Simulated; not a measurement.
Runs of the program on PtSe. The structure is cubic, space group Fm-3m (No. 225). Conventional cell: a = 5.597 Å, b = 5.597 Å, c = 5.597 Å, α = 90.00°, β = 90.00°, γ = 90.00°. Pt (site symmetry m-3m) is surrounded by 6 Se at 2.80 Å. Se (site symmetry m-3m) is surrounded by 6 Pt at 2.80 Å. The cell comes from a database or a generator and needn't be the stable form of this composition.

| task | level | spin | cell | cutoff (eV) | points for each segment of the path | gap on the mesh (eV) | pressure (GPa) | relaxed volume (Å³/atom) |
| --- | --- | --- | --- | --- | --- | --- | --- | --- |
| band structure | HSEsol | off | as given | 420 | 4 | none | -19.3 | - |
| relaxation of cell and atoms | HSEsol | off | relaxed | 420 | - | none | 0.0 | 17.47 |
| single point | B3LYP | off | as given | 420 | - | none | (a) | - |
| single point | r2SCANh | off | as given | 500 | - | none | (b) | - |
| relaxation of cell and atoms | B3LYP | off | relaxed | 420 | - | none | 0.0 | 19.58 |
| band structure | HSE03 | off | as given | 420 | 4 | none | -16.2 | - |
| relaxation of cell and atoms | HSE03 | off | relaxed | 420 | - | none | 0.0 | 18.02 |
| single point | r2SCAN50 | off | as given | 500 | - | none | -19.3 | - |
| single point | HF | off | as given | 420 | - | none | -10.2 | - |
| single point | HSE06 | SOC, no magnetisation | as given | 420 | - | none | (c) | - |
| relaxation of cell and atoms | HF | off | relaxed | 420 | - | none | 0.0 | 19.58 |
| relaxation of cell and atoms | HSE06 | off | relaxed | 420 | - | none | 0.0 | 17.93 |

Alike in all rows: potentials or basis built-in PAW; k mesh 4 × 4 × 4; smearing fermi-dirac 0.05 eV; the mesh is coarse, so values aren't converged.

**Question.** Fill in the values left out.

**Answer.** (a) -9.8; (b) -16.1; (c) -17.0.

Caveats: all runs use coarse meshes; the PAW data sets come from PBE, with cores solved anew for the run's functional, which leaves a small shift of forces and pressure; the thresholds are loose for stress (some runs); so large a pressure means that the cell lies far from this level's equilibrium, or that cutoff or potentials fall short (some runs); the plane-wave basis is chosen anew once the cell has moved, so the energies of steps on either side of that aren't comparable (some runs); the volume moved by over 15 % (some runs); spin-orbit coupling is left out, which moves the levels of the heavy elements (some runs).

A k mesh can miss the band edges, and rows without SOC leave out spin-orbit coupling on Pt, Se.

A gap of «none» marks a metal or a gap under the smearing width.

Run times: 12 timed runs behind this (inputs of 2 atoms) took 12 s to 2 min of wall time each (median 45 s), on 2 threads of Arm Neoverse V1 or Intel Xeon Platinum 8223CL (Skylake/Cascade Lake). Among them: B3LYP single point, 12 s; r2SCAN50 single point, 16 s; r2SCANh single point, 39 s; HSE03 cell relaxation, 52 s; HSE06 single point with spin-orbit coupling, 60 s; HSEsol band structure, 2 min. Launch command: `dft run input.yaml --threads 2 --pin off --max-ram 5632MiB --backend cpu --events-out ev --progress --plain --runs-dir out`. This isn't a like-for-like benchmark. The hosts were shared, and the program was a development build.
